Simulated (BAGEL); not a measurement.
**CH6NOSi (SMILES [CH2]O[SiH2]N): ROHF/def2-SVP (density fitting with qzvpp-jkfit)**

Aim: the energy change on altering one bond length of CH6NOSi at ROHF/def2-SVP (density fitting with qzvpp-jkfit), from 2 runs. 

The calculation is run with BAGEL 1.2.2.

## 1. The system as given

CH6NOSi: 10 atoms, total charge 0, spin state doublet. As SMILES, `[CH2]O[SiH2]N`. The coordinates come from a GFN2-xTB relaxation. This is one conformer, not always the lowest.

Bond lengths: C1–O2 1.332 Å, O2–Si3 1.632 Å, Si3–N4 1.726 Å, C1–H5 1.072 Å, C1–H6 1.072 Å, Si3–H7 1.459 Å, Si3–H8 1.463 Å, N4–H9 1.009 Å, N4–H10 1.006 Å. Some angles: C1–O2–Si3 133.6°, O2–Si3–N4 109.3°, O2–C1–H5 116.6°, O2–C1–H6 120.8°, O2–Si3–H7 97.5°, O2–Si3–H8 112.9°, N4–Si3–H7 118.9°, N4–Si3–H8 103.5°, Si3–N4–H9 119.2°, Si3–N4–H10 119.3°.

## 2. The energy at ROHF/def2-SVP (density fitting with qzvpp-jkfit)

Input file hf.json:

```json
{ "bagel": [

{
  "title": "molecule",
  "basis": "svp",
  "df_basis": "qzvpp-jkfit",
  "angstrom": true,
  "geometry": [
    { "atom": "C", "xyz": [   -1.159390,    1.088650,   -1.087210 ] },
    { "atom": "O", "xyz": [   -0.270910,    0.096880,   -1.130170 ] },
    { "atom": "Si", "xyz": [    0.313700,   -0.940480,   -0.014590 ] },
    { "atom": "N", "xyz": [    0.868190,   -0.051010,    1.356220 ] },
    { "atom": "H", "xyz": [   -1.371110,    1.584860,   -2.013580 ] },
    { "atom": "H", "xyz": [   -1.583770,    1.406050,   -0.155220 ] },
    { "atom": "H", "xyz": [    1.292590,   -1.604970,   -0.867990 ] },
    { "atom": "H", "xyz": [   -0.715680,   -1.818050,    0.542460 ] },
    { "atom": "H", "xyz": [    1.410540,    0.787470,    1.212040 ] },
    { "atom": "H", "xyz": [    1.215850,   -0.549380,    2.158030 ] }
  ]
},
{
  "title": "rohf",
  "nopen": 1
},
{
  "title": "print",
  "file": "orbitals.molden",
  "orbitals": true
}

]}
```

On the command line:

```
$ BAGEL_NUM_THREADS=1 BAGEL hf.json > hf.out
```

The program printed:

```text
* using 1 threads per process

  ===============================================================
  ===============================================================

  *** Geometry ***

  { "atom" : "C", "xyz" : [     -2.190930,      2.057250,     -2.054529 ] },
  { "atom" : "O", "xyz" : [     -0.511946,      0.183077,     -2.135712 ] },
  { "atom" : "Si", "xyz" : [      0.592807,     -1.777250,     -0.027571 ] },
  { "atom" : "N", "xyz" : [      1.640641,     -0.096395,      2.562884 ] },
  { "atom" : "H", "xyz" : [     -2.591022,      2.994951,     -3.805115 ] },
  { "atom" : "H", "xyz" : [     -2.992892,      2.657049,     -0.293323 ] },
  { "atom" : "H", "xyz" : [      2.442641,     -3.032954,     -1.640263 ] },
  { "atom" : "H", "xyz" : [     -1.352439,     -3.435617,      1.025101 ] },
  { "atom" : "H", "xyz" : [      2.665534,      1.488103,      2.290424 ] },
  { "atom" : "H", "xyz" : [      2.297624,     -1.038178,      4.078086 ] },

  Number of auxiliary basis functions:      465

  Since a DF basis is specified, we compute 2- and 3-index integrals:
    o Being stored without compression. Storage requirement is 0.030 GB

  Number of basis functions:       90
  Number of electrons      :       41

    * METHOD: MOLECULE                             0.21

  *** Open-shell HF ***

  === Nuclear Repulsion ===
   174.2075779454

      * DIIS with orbital gradients will be used.

  === ROHF iteration (svp) ===
      0       -459.18715560          0.03535850           0.14
      1       -459.33079785          0.02068773           0.14
      2       -459.36707329          0.01196010           0.14
      3       -459.38644111          0.00096346           0.14
      4       -459.38661619          0.00043889           0.14
      5       -459.38669885          0.00012014           0.14
      6       -459.38671077          0.00005484           0.14
      7       -459.38671999          0.00002141           0.14
      8       -459.38672285          0.00000443           0.14
      9       -459.38672512          0.00000232           0.14
     10       -459.38672536          0.00000135           0.14
     11       -459.38672531          0.00000056           0.14
     12       -459.38672535          0.00000026           0.14
     13       -459.38672536          0.00000007           0.14
     14       -459.38672536          0.00000003           0.14
     15       -459.38672536          0.00000001           0.14
     16       -459.38672536          0.00000000           0.14
    * SCF iteration converged.

    * S^2 (ROHF) is 0.7500

    * Permanent dipole moment:
           (   -0.353632,    -0.134392,    -0.576446) a.u.

    * METHOD: ROHF                                 2.58

    * METHOD: PRINT                                0.01

  ===============================================================
```

Run time: 3 s. Hardware: 1 thread of Arm Neoverse V2, shared host; peak memory 0.12 GiB.

## 3. The distorted shape, same level

Input file job.json:

```json
{ "bagel" : [

{
  "title" : "molecule",
  "basis" : "svp",
  "df_basis" : "qzvpp-jkfit",
  "angstrom" : true,
  "geometry" : [
    { "atom" : "C", "xyz" : [   -1.240747,    0.962872,   -1.065582 ] },
    { "atom" : "O", "xyz" : [   -0.352267,   -0.028898,   -1.108542 ] },
    { "atom" : "Si", "xyz" : [    0.232343,   -1.066258,    0.007038 ] },
    { "atom" : "N", "xyz" : [    0.786833,   -0.176788,    1.377848 ] },
    { "atom" : "H", "xyz" : [   -1.452467,    1.459082,   -1.991952 ] },
    { "atom" : "H", "xyz" : [   -1.665127,    1.280272,   -0.133592 ] },
    { "atom" : "H", "xyz" : [    1.211233,   -1.730748,   -0.846362 ] },
    { "atom" : "H", "xyz" : [   -0.797037,   -1.943828,    0.564088 ] },
    { "atom" : "H", "xyz" : [    1.410540,    0.787470,    1.212040 ] },
    { "atom" : "H", "xyz" : [    1.134493,   -0.675158,    2.179658 ] }
  ]
},
{ "title" : "rohf", "nopen" : 1 },
{ "title" : "print", "file" : "orbitals.molden", "orbitals" : true }

]}
```

On the command line:

```
$ BAGEL_NUM_THREADS=1 BAGEL job.json > job.out
```

The program printed:

```text
* using 1 threads per process

  ===============================================================
  ===============================================================

  *** Geometry ***

  { "atom" : "C", "xyz" : [     -2.344672,      1.819564,     -2.013658 ] },
  { "atom" : "O", "xyz" : [     -0.665688,     -0.054609,     -2.094841 ] },
  { "atom" : "Si", "xyz" : [      0.439065,     -2.014936,      0.013300 ] },
  { "atom" : "N", "xyz" : [      1.486899,     -0.334081,      2.603755 ] },
  { "atom" : "H", "xyz" : [     -2.744765,      2.757265,     -3.764244 ] },
  { "atom" : "H", "xyz" : [     -3.146634,      2.419363,     -0.252452 ] },
  { "atom" : "H", "xyz" : [      2.288899,     -3.270640,     -1.599392 ] },
  { "atom" : "H", "xyz" : [     -1.506182,     -3.673303,      1.065972 ] },
  { "atom" : "H", "xyz" : [      2.665534,      1.488103,      2.290424 ] },
  { "atom" : "H", "xyz" : [      2.143881,     -1.275864,      4.118957 ] },

  Number of auxiliary basis functions:      465

  Since a DF basis is specified, we compute 2- and 3-index integrals:
    o Being stored without compression. Storage requirement is 0.030 GB

  Number of basis functions:       90
  Number of electrons      :       41

    * METHOD: MOLECULE                             0.21

  *** Open-shell HF ***

  === Nuclear Repulsion ===
   173.5060879297

      * DIIS with orbital gradients will be used.

  === ROHF iteration (svp) ===
      0       -459.17272381          0.03473637           0.14
      1       -459.31208554          0.02077351           0.14
      2       -459.34863075          0.01238423           0.14
      3       -459.36969917          0.00094228           0.14
      4       -459.36989477          0.00037252           0.14
      5       -459.36997189          0.00012470           0.14
      6       -459.36998313          0.00005784           0.14
      7       -459.36999300          0.00002307           0.14
      8       -459.36999522          0.00000498           0.14
      9       -459.36999752          0.00000255           0.14
     10       -459.36999784          0.00000142           0.14
     11       -459.36999778          0.00000055           0.14
     12       -459.36999784          0.00000028           0.14
     13       -459.36999785          0.00000009           0.14
     14       -459.36999785          0.00000003           0.14
     15       -459.36999785          0.00000002           0.14
     16       -459.36999785          0.00000000           0.14
    * SCF iteration converged.

    * S^2 (ROHF) is 0.7500

    * Permanent dipole moment:
           (   -0.370359,    -0.157511,    -0.574058) a.u.

    * METHOD: ROHF                                 2.61

    * METHOD: PRINT                                0.01

  ===============================================================
```

Wall time 3 s (1 thread of Arm Neoverse V2, shared host); peak memory 0.12 GiB.

## 4. Results

At ROHF/def2-SVP (density fitting with qzvpp-jkfit):

| quantity | value |
| --- | --- |
| first shape: total energy | -459.38673 Eh |
| first shape: dipole moment | 1.75 D |
| first shape: ⟨S²⟩ | 0.750 |
| distorted shape: total energy | -459.37000 Eh |
| distorted shape: dipole moment | 1.78 D |
| distorted shape: ⟨S²⟩ | 0.750 |
| energy change with the N4–H9 bond stretched from 1.009 to 1.160 Å | 0.455 eV |

With the N4–H9 bond stretched from 1.009 to 1.160 Å the energy rises by 0.46 eV (43.9 kJ/mol). The first shape isn't relaxed at this level, so the change isn't measured from a minimum.
